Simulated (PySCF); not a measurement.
# Solver options tried on MgCd, part 3 of 4

PySCF 2.14.0; each run moves one setting of the base script, with the edits that it forces. The steps go on from the part before.

## (5) Convergence threshold 0.001 hartree

Edit 3 changes convergence threshold: default → 0.001 hartree.

Input file input.py:

```python
from pyscf import gto, scf, mcscf

mol = gto.M(
    atom='Mg 0 0 0; Cd 0 0 2.893',
    basis='def2-svp',
    ecp={'Cd': 'def2-svp'},
    charge=0,
    spin=0,
    verbose=4,
)
mf = scf.RHF(mol)
mf.conv_tol = 0.001
mf.kernel()
mc = mcscf.CASSCF(mf, 5, 6)
mc.kernel()
mc.analyze()
mf.dip_moment()
print('orbital energies (hartree):', mf.mo_energy[..., max(0, mol.nelec[1]-3):mol.nelec[0]+3].round(4))
```

Run with:

```
$ OMP_NUM_THREADS=1 python input.py
```

Log:

```text
PySCF version 2.14.0

[INPUT] verbose = 4
[INPUT] num. atoms = 2
[INPUT] num. electrons = 32
[INPUT] charge = 0
[INPUT] spin (= nelec alpha-beta = 2S) = 0
[INPUT] symmetry False subgroup None
[INPUT] Mole.unit = angstrom
[INPUT] Symbol           X                Y                Z      unit          X                Y                Z       unit  Magmom
[INPUT]  1 Mg     0.000000000000   0.000000000000   0.000000000000 AA    0.000000000000   0.000000000000   0.000000000000 Bohr   0.0
[INPUT]  2 Cd     0.000000000000   0.000000000000   2.893000000000 AA    0.000000000000   0.000000000000   5.466977678367 Bohr   0.0

nuclear repulsion = 43.8999414520567
number of shells = 19
number of NR pGTOs = 93
number of NR cGTOs = 49
basis = def2-svp
ecp = {'Cd': 'def2-svp'}

******** <class 'pyscf.scf.hf.RHF'> ********
method = RHF
initial guess = minao
damping factor = 0
level_shift factor = 0
DIIS = <class 'pyscf.scf.diis.CDIIS'>
diis_start_cycle = 1
diis_space = 8
diis_damp = 0
SCF conv_tol = 0.001
SCF conv_tol_grad = None
SCF max_cycles = 50
direct_scf = True
direct_scf_tol = 1e-13
Set gradient conv threshold to 0.0316228
Initial guess from minao.
init E= -351.8515766493
  HOMO = -0.534207438918976  LUMO = -0.400988614628077  gap/eV = 3.62507
cycle= 1 E= -365.78783443827  delta_E= -13.9  |g|= 1.47  |ddm|= 3.41
  HOMO = -0.0903872908959826  LUMO = 0.0174484187419309  gap/eV = 2.93436
cycle= 2 E= -366.128178858137  delta_E= -0.34  |g|= 1.06  |ddm|= 3.84
  HOMO = -0.182847715036239  LUMO = 0.0237689867128083  gap/eV = 5.62233
cycle= 3 E= -366.359148828062  delta_E= -0.231  |g|= 0.0606  |ddm|= 1.12
  HOMO = -0.20934847871635  LUMO = 0.0267498980447856  gap/eV = 6.42456
cycle= 4 E= -366.361858215011  delta_E= -0.00271  |g|= 0.0207  |ddm|= 0.254
  HOMO = -0.210814778331752  LUMO = 0.026729389157009  gap/eV = 6.46391
cycle= 5 E= -366.362154468753  delta_E= -0.000296  |g|= 0.00759  |ddm|= 0.0721
  HOMO = -0.211388362239759  LUMO = 0.0263970889664189  gap/eV = 6.47047
Extra cycle  E= -366.362205130188  delta_E= -5.07e-05  |g|= 0.00326  |ddm|= 0.0343
converged SCF energy = -366.362205130188

******** <class 'pyscf.mcscf.mc1step.CASSCF'> ********
CAS (3e+3e, 5o), ncore = 13, nvir = 31
max_cycle_macro = 50
max_cycle_micro = 4
conv_tol = 1e-07
conv_tol_grad = None
orbital rotation max_stepsize = 0.02
orbital rotation threshold for CI restart = 0.01
augmented hessian ah_max_cycle = 30
augmented hessian ah_conv_tol = 1e-12
augmented hessian ah_linear dependence = 1e-14
augmented hessian ah_level shift = 1e-08
augmented hessian ah_start_tol = 2.5
augmented hessian ah_start_cycle = 3
augmented hessian ah_grad_trust_region = 3
kf_trust_region = 3
kf_interval = 4
ci_response_space = 4
ci_grad_trust_region = 3
with_dep4 0
natorb = False
canonicalization = True
sorting_mo_energy = False
ao2mo_level = 2
internal_rotation = False
******** <class 'pyscf.fci.direct_spin1.FCISolver'> ********
max. cycles = 50
conv_tol = 1e-08
davidson only = False
linear dependence = 1e-12
level shift = 0.001
max iter space = 12
nroots = 1
pspace_size = 400
spin = None
CASCI E = -366.368807060945  S^2 = 0.0000000
Set conv_tol_grad to 0.000316228
macro iter   1 ( 21 JK    4 micro), CASSCF E = -366.379338648818  dE = -1.05315879e-02  S^2 = 0.0000000
               |grad[o]|=0.0101  |grad[c]|=0.0157  |ddm|=0.0821  |maxRot[o]|=0.283
macro iter   2 ( 19 JK    4 micro), CASSCF E = -366.383847296508  dE = -4.50864769e-03  S^2 = 0.0000000
               |grad[o]|=0.0122  |grad[c]|=0.00627  |ddm|=0.0247  |maxRot[o]|=0.275
macro iter   3 ( 12 JK    4 micro), CASSCF E = -366.383891298173  dE = -4.40016650e-05  S^2 = 0.0000000
               |grad[o]|=0.00139  |grad[c]|=0.0111  |ddm|=0.00121  |maxRot[o]|=0.0782
macro iter   4 (  8 JK    2 micro), CASSCF E = -366.383891384821  dE = -8.66488108e-08  S^2 = 0.0000000
               |grad[o]|=0.000313  |grad[c]|=0.00615  |ddm|=4.42e-05  |maxRot[o]|=0.067
macro iter   5 (  6 JK    1 micro), CASSCF E = -366.383891438361  dE = -5.35392815e-08  S^2 = 0.0000000
               |grad[o]|=7.79e-05  |grad[c]|=0.000619  |ddm|=1.23e-05  |maxRot[o]|=0.024
macro iter   6 (  3 JK    1 micro), CASSCF E = -366.383891440758  dE = -2.39691644e-09  S^2 = 0.0000000
               |grad[o]|=3.16e-05  |grad[c]|=3.8e-06  |ddm|=5.88e-07  |maxRot[o]|=0.0018
1-step CASSCF converged in   6 macro ( 69 JK  16 micro) steps
CASSCF canonicalization
Density matrix diagonal elements [1.99999861 1.96747082 1.90447703 0.06402677 0.06402677]
CASSCF energy = -366.383891440758
CASCI E = -366.383891440758  E(CI) = -6.77780727211029  S^2 = 0.0000000
Natural occ [1.99999861 1.99997812 1.87196973 0.06402677 0.06402677]
Natural orbital (expansion on meta-Lowdin AOs) in CAS space
               #1        #2        #3        #4        #5
0 Mg 1s          0.00000   0.00012  -0.00015  -0.00000   0.00000
0 Mg 2s         -0.00000  -0.00970  -0.00202  -0.00000   0.00000
0 Mg 3s          0.00000   0.10818   0.98459   0.00000  -0.00000
0 Mg 4s         -0.00000  -0.05610   0.05299   0.00000  -0.00000
0 Mg 2px         0.00001  -0.00000  -0.00000   0.00087   0.00067
0 Mg 2py         0.00001  -0.00000  -0.00000  -0.00067   0.00087
0 Mg 2pz        -0.00000  -0.00375   0.00137  -0.00000   0.00000
0 Mg 3px         0.00000   0.00000   0.00000   0.76899   0.59143
0 Mg 3py         0.00000   0.00000   0.00000  -0.59143   0.76899
0 Mg 3pz        -0.00000   0.08685   0.03079  -0.00000   0.00000
0 Mg 4px         0.00000   0.00000   0.00000  -0.12734  -0.09794
0 Mg 4py         0.00000   0.00000   0.00000   0.09794  -0.12734
0 Mg 4pz        -0.00000  -0.02601   0.00137   0.00000  -0.00000
0 Mg 3dxy        0.00072   0.00000  -0.00000  -0.00000  -0.00000
0 Mg 3dyz        0.00000   0.00000   0.00000   0.03867  -0.05029
0 Mg 3dz^2      -0.00000   0.01665   0.01502   0.00000  -0.00000
0 Mg 3dxz        0.00000   0.00000   0.00000  -0.05029  -0.03867
0 Mg 3dx2-y2    -0.00720  -0.00000   0.00000   0.00000  -0.00000
1 Cd 4s          0.00000  -0.02087   0.00278  -0.00000   0.00000
1 Cd 5s          0.00000  -0.98289   0.11165  -0.00000   0.00000
1 Cd 6s         -0.00000  -0.03465   0.07733  -0.00000   0.00000
1 Cd 7s          0.00000   0.03774   0.02891  -0.00000   0.00000
1 Cd 8s          0.00000   0.05549   0.00490   0.00000  -0.00000
1 Cd 4px        -0.00000  -0.00159  -0.03098   0.00000  -0.00000
1 Cd 4py        -0.00000  -0.00000  -0.00000  -0.00165  -0.00128
1 Cd 4pz         0.00000   0.00000   0.00000  -0.00128   0.00165
1 Cd 5px         0.00000  -0.02211  -0.03141   0.00000  -0.00000
1 Cd 5py         0.00000   0.00000  -0.00000   0.00060   0.00045
1 Cd 5pz        -0.00000  -0.00000   0.00000   0.00045  -0.00060
1 Cd 6px         0.00000  -0.00522  -0.03532   0.00000  -0.00000
1 Cd 6py        -0.00000  -0.00000   0.00000   0.11088   0.08530
1 Cd 6pz         0.00000   0.00000  -0.00000   0.08530  -0.11088
1 Cd 4dxy       -0.00000  -0.00000   0.00000  -0.05183   0.06739
1 Cd 4dyz        0.00000  -0.06101  -0.05695   0.00000  -0.00000
1 Cd 4dz^2      -0.00000  -0.00000  -0.00000   0.06739   0.05183
1 Cd 4dxz        0.18321   0.00000  -0.00000   0.00000  -0.00000
1 Cd 4dx2-y2     0.97758   0.00000   0.00000   0.00000  -0.00000
1 Cd 5dxy       -0.00000  -0.00000  -0.00000   0.02871  -0.03733
1 Cd 5dyz       -0.00000   0.00914   0.02915   0.00000  -0.00000
1 Cd 5dz^2      -0.00000  -0.00000  -0.00000  -0.03733  -0.02871
1 Cd 5dxz        0.10124   0.00000  -0.00000   0.00000  -0.00000
1 Cd 5dx2-y2     0.02173   0.00000   0.00000  -0.00000  -0.00000
1 Cd 4f-3        0.00000   0.00000  -0.00000  -0.00002   0.00001
1 Cd 4f-2       -0.00050  -0.00000  -0.00000  -0.00000  -0.00000
1 Cd 4f-1        0.00000   0.00000   0.00000  -0.00148   0.00193
1 Cd 4f+0       -0.00000  -0.00073  -0.00059   0.00000  -0.00000
1 Cd 4f+1        0.00000   0.00000   0.00000   0.00193   0.00148
1 Cd 4f+2        0.00010   0.00000  -0.00000   0.00000   0.00000
1 Cd 4f+3       -0.00000  -0.00000   0.00000  -0.00001  -0.00002
<mo_coeff-mcscf|mo_coeff-hf>  1      1        0.99999997
<mo_coeff-mcscf|mo_coeff-hf>  2      2        0.99999912
<mo_coeff-mcscf|mo_coeff-hf>  3      3        0.99995035
<mo_coeff-mcscf|mo_coeff-hf>  4      4        0.99999853
<mo_coeff-mcscf|mo_coeff-hf>  5      5        0.91685311
<mo_coeff-mcscf|mo_coeff-hf>  6      6        0.91685311
<mo_coeff-mcscf|mo_coeff-hf>  7      7        0.99998966
<mo_coeff-mcscf|mo_coeff-hf>  8      9        0.95778411
<mo_coeff-mcscf|mo_coeff-hf>  9      8        0.95778411
<mo_coeff-mcscf|mo_coeff-hf>  10     10       0.99909797
<mo_coeff-mcscf|mo_coeff-hf>  11     11       0.82361008
<mo_coeff-mcscf|mo_coeff-hf>  11     12      -0.56715521
<mo_coeff-mcscf|mo_coeff-hf>  12     11       0.56715521
<mo_coeff-mcscf|mo_coeff-hf>  12     12       0.82361008
<mo_coeff-mcscf|mo_coeff-hf>  13     13       0.99058857
<mo_coeff-mcscf|mo_coeff-hf>  14     14       0.99058857
<mo_coeff-mcscf|mo_coeff-hf>  15     15       0.99955596
<mo_coeff-mcscf|mo_coeff-hf>  16     16       0.99872785
<mo_coeff-mcscf|mo_coeff-hf>  17     17       0.73314682
<mo_coeff-mcscf|mo_coeff-hf>  17     20       0.55676881
<mo_coeff-mcscf|mo_coeff-hf>  18     18       0.73314682
<mo_coeff-mcscf|mo_coeff-hf>  18     21       0.55676881
<mo_coeff-mcscf|mo_coeff-hf>  19     19       0.99963473
<mo_coeff-mcscf|mo_coeff-hf>  20     17      -0.61705226
<mo_coeff-mcscf|mo_coeff-hf>  20     20       0.77051884
<mo_coeff-mcscf|mo_coeff-hf>  21     18      -0.61705226
<mo_coeff-mcscf|mo_coeff-hf>  21     21       0.77051884
<mo_coeff-mcscf|mo_coeff-hf>  22     22       0.99987649
<mo_coeff-mcscf|mo_coeff-hf>  23     23       0.99933449
<mo_coeff-mcscf|mo_coeff-hf>  24     24       0.99986313
<mo_coeff-mcscf|mo_coeff-hf>  25     26       0.98810070
<mo_coeff-mcscf|mo_coeff-hf>  26     25       0.98810069
<mo_coeff-mcscf|mo_coeff-hf>  27     27       0.97719559
<mo_coeff-mcscf|mo_coeff-hf>  28     28       0.97719559
<mo_coeff-mcscf|mo_coeff-hf>  29     29       0.99969907
<mo_coeff-mcscf|mo_coeff-hf>  30     30       0.49805788
<mo_coeff-mcscf|mo_coeff-hf>  30     31       0.79377631
<mo_coeff-mcscf|mo_coeff-hf>  31     30       0.79377631
<mo_coeff-mcscf|mo_coeff-hf>  31     31      -0.49805788
<mo_coeff-mcscf|mo_coeff-hf>  32     32       0.99995740
<mo_coeff-mcscf|mo_coeff-hf>  33     33       0.71666863
<mo_coeff-mcscf|mo_coeff-hf>  33     34      -0.69406837
<mo_coeff-mcscf|mo_coeff-hf>  34     33       0.69406837
<mo_coeff-mcscf|mo_coeff-hf>  34     34       0.71666863
<mo_coeff-mcscf|mo_coeff-hf>  35     35       0.99995636
<mo_coeff-mcscf|mo_coeff-hf>  36     36       0.97702245
<mo_coeff-mcscf|mo_coeff-hf>  37     37       0.97702245
<mo_coeff-mcscf|mo_coeff-hf>  38     39       0.92264218
<mo_coeff-mcscf|mo_coeff-hf>  39     38       0.92264218
<mo_coeff-mcscf|mo_coeff-hf>  40     40       0.99998843
<mo_coeff-mcscf|mo_coeff-hf>  41     41       0.99999986
<mo_coeff-mcscf|mo_coeff-hf>  42     44       0.85595356
<mo_coeff-mcscf|mo_coeff-hf>  42     45       0.51705269
<mo_coeff-mcscf|mo_coeff-hf>  43     44      -0.51705269
<mo_coeff-mcscf|mo_coeff-hf>  43     45       0.85595356
<mo_coeff-mcscf|mo_coeff-hf>  44     43       0.95375104
<mo_coeff-mcscf|mo_coeff-hf>  45     42       0.95375104
<mo_coeff-mcscf|mo_coeff-hf>  46     47       0.98671605
<mo_coeff-mcscf|mo_coeff-hf>  47     46       0.98671605
<mo_coeff-mcscf|mo_coeff-hf>  48     48       0.99999997
<mo_coeff-mcscf|mo_coeff-hf>  49     49       1.00000000
** Largest CI components **
  [alpha occ-orbitals] [beta occ-orbitals]            CI coefficient
  [0 1 2]              [0 1 2]                         0.967458117015
  [0 1 3]              [0 1 3]                        -0.134006304071
  [0 1 4]              [0 1 4]                        -0.134006304052
 ** Mulliken pop on meta-lowdin orthogonal AOs  **
 ** Mulliken pop  **
pop of  0 Mg 1s           2.00000
pop of  0 Mg 2s           1.99999
pop of  0 Mg 3s           1.84872
pop of  0 Mg 4s           0.01986
pop of  0 Mg 2px          2.00000
pop of  0 Mg 2py          2.00000
pop of  0 Mg 2pz          1.99998
pop of  0 Mg 3px          0.06954
pop of  0 Mg 3py          0.06954
pop of  0 Mg 3pz          0.03001
pop of  0 Mg 4px          0.00192
pop of  0 Mg 4py          0.00192
pop of  0 Mg 4pz          0.02096
pop of  0 Mg 3dxy         0.00000
pop of  0 Mg 3dyz         0.02736
pop of  0 Mg 3dz^2        0.00794
pop of  0 Mg 3dxz         0.02736
pop of  0 Mg 3dx2-y2      0.00235
pop of  1 Cd 4s           1.81801
pop of  1 Cd 5s           1.95858
pop of  1 Cd 6s           0.01755
pop of  1 Cd 7s           0.06488
pop of  1 Cd 8s           0.12350
pop of  1 Cd 4px          1.98972
pop of  1 Cd 4py          1.78704
pop of  1 Cd 4pz          1.78704
pop of  1 Cd 5px          0.00708
pop of  1 Cd 5py          0.17271
pop of  1 Cd 5pz          0.17271
pop of  1 Cd 6px          0.00434
pop of  1 Cd 6py          0.04089
pop of  1 Cd 6pz          0.04089
pop of  1 Cd 4dxy         1.52339
pop of  1 Cd 4dyz         1.52750
pop of  1 Cd 4dz^2        1.52339
pop of  1 Cd 4dxz         1.53039
pop of  1 Cd 4dx2-y2      1.99901
pop of  1 Cd 5dxy         0.44119
pop of  1 Cd 5dyz         0.43334
pop of  1 Cd 5dz^2        0.44119
pop of  1 Cd 5dxz         0.46726
pop of  1 Cd 5dx2-y2      0.00099
pop of  1 Cd 4f-3         0.00000
pop of  1 Cd 4f-2         0.00000
pop of  1 Cd 4f-1         0.00000
pop of  1 Cd 4f+0         0.00000
pop of  1 Cd 4f+1         0.00000
pop of  1 Cd 4f+2         0.00000
pop of  1 Cd 4f+3         0.00000
 ** Mulliken atomic charges  **
charge of    0Mg =     -0.12744
charge of    1Cd =      0.12744
Mulliken spin population analysis on meta-Lowdin AOs:
 ** Mulliken pop on meta-lowdin orthogonal AOs  **
 ** Mulliken pop  **
pop of  0 Mg 1s          -0.00000
pop of  0 Mg 2s          -0.00000
pop of  0 Mg 3s          -0.00000
pop of  0 Mg 4s          -0.00000
pop of  0 Mg 2px          0.00000
pop of  0 Mg 2py         -0.00000
pop of  0 Mg 2pz         -0.00000
pop of  0 Mg 3px         -0.00000
pop of  0 Mg 3py         -0.00000
pop of  0 Mg 3pz          0.00000
pop of  0 Mg 4px         -0.00000
pop of  0 Mg 4py         -0.00000
pop of  0 Mg 4pz          0.00000
pop of  0 Mg 3dxy        -0.00000
pop of  0 Mg 3dyz        -0.00000
pop of  0 Mg 3dz^2       -0.00000
pop of  0 Mg 3dxz        -0.00000
pop of  0 Mg 3dx2-y2      0.00000
pop of  1 Cd 4s          -0.00000
pop of  1 Cd 5s           0.00000
pop of  1 Cd 6s          -0.00000
pop of  1 Cd 7s          -0.00000
pop of  1 Cd 8s          -0.00000
pop of  1 Cd 4px         -0.00000
pop of  1 Cd 4py         -0.00000
pop of  1 Cd 4pz          0.00000
pop of  1 Cd 5px          0.00000
pop of  1 Cd 5py          0.00000
pop of  1 Cd 5pz         -0.00000
pop of  1 Cd 6px          0.00000
pop of  1 Cd 6py          0.00000
pop of  1 Cd 6pz          0.00000
pop of  1 Cd 4dxy         0.00000
pop of  1 Cd 4dyz         0.00000
pop of  1 Cd 4dz^2       -0.00000
pop of  1 Cd 4dxz        -0.00000
pop of  1 Cd 4dx2-y2      0.00000
pop of  1 Cd 5dxy        -0.00000
pop of  1 Cd 5dyz        -0.00000
pop of  1 Cd 5dz^2        0.00000
pop of  1 Cd 5dxz        -0.00000
pop of  1 Cd 5dx2-y2     -0.00000
pop of  1 Cd 4f-3        -0.00000
pop of  1 Cd 4f-2         0.00000
pop of  1 Cd 4f-1         0.00000
pop of  1 Cd 4f+0         0.00000
pop of  1 Cd 4f+1         0.00000
pop of  1 Cd 4f+2         0.00000
pop of  1 Cd 4f+3         0.00000
 ** Mulliken atomic charges  **
charge of    0Mg =     12.00000
charge of    1Cd =     20.00000
spop of 0 Mg 1s        -0.00000
spop of 0 Mg 2s        -0.00000
spop of 0 Mg 3s        -0.00000
spop of 0 Mg 4s        -0.00000
spop of 0 Mg 2px        0.00000
spop of 0 Mg 2py       -0.00000
spop of 0 Mg 2pz       -0.00000
spop of 0 Mg 3px       -0.00000
spop of 0 Mg 3py       -0.00000
spop of 0 Mg 3pz        0.00000
spop of 0 Mg 4px       -0.00000
spop of 0 Mg 4py       -0.00000
spop of 0 Mg 4pz        0.00000
spop of 0 Mg 3dxy      -0.00000
spop of 0 Mg 3dyz      -0.00000
spop of 0 Mg 3dz^2     -0.00000
spop of 0 Mg 3dxz      -0.00000
spop of 0 Mg 3dx2-y2    0.00000
spop of 1 Cd 4s        -0.00000
spop of 1 Cd 5s         0.00000
spop of 1 Cd 6s        -0.00000
spop of 1 Cd 7s        -0.00000
spop of 1 Cd 8s        -0.00000
spop of 1 Cd 4px       -0.00000
spop of 1 Cd 4py       -0.00000
spop of 1 Cd 4pz        0.00000
spop of 1 Cd 5px        0.00000
spop of 1 Cd 5py        0.00000
spop of 1 Cd 5pz       -0.00000
spop of 1 Cd 6px        0.00000
spop of 1 Cd 6py        0.00000
spop of 1 Cd 6pz        0.00000
spop of 1 Cd 4dxy       0.00000
spop of 1 Cd 4dyz       0.00000
spop of 1 Cd 4dz^2     -0.00000
spop of 1 Cd 4dxz      -0.00000
spop of 1 Cd 4dx2-y2    0.00000
spop of 1 Cd 5dxy      -0.00000
spop of 1 Cd 5dyz      -0.00000
spop of 1 Cd 5dz^2      0.00000
spop of 1 Cd 5dxz      -0.00000
spop of 1 Cd 5dx2-y2   -0.00000
spop of 1 Cd 4f-3      -0.00000
spop of 1 Cd 4f-2       0.00000
spop of 1 Cd 4f-1       0.00000
spop of 1 Cd 4f+0       0.00000
spop of 1 Cd 4f+1       0.00000
spop of 1 Cd 4f+2       0.00000
spop of 1 Cd 4f+3       0.00000
Mulliken atomic spins:
spin of  0Mg =      0.00000
spin of  1Cd =      0.00000
Dipole moment(X, Y, Z, Debye):  0.00000,  0.00000,  0.31926
orbital energies (hartree): [-0.732  -0.3409 -0.2114  0.0264  0.0264  0.0315]
```

It took 2.9 s on 1 thread of Arm Neoverse V1, shared host.

The convergence threshold (0.001 hartree) was meant as a poor choice; here it moves the energy by under 1 mEh. Outcome: E(SCF) = -366.362205 Eh, 5 cycles, E(CAS) − E(SCF) = -0.02169 Eh, μ = 0.32 D (of the SCF density).

Natural occupations of the active orbitals: 2.00, 2.00, 1.87, 0.06, 0.06. 

(Continued in part 4 of 4.)
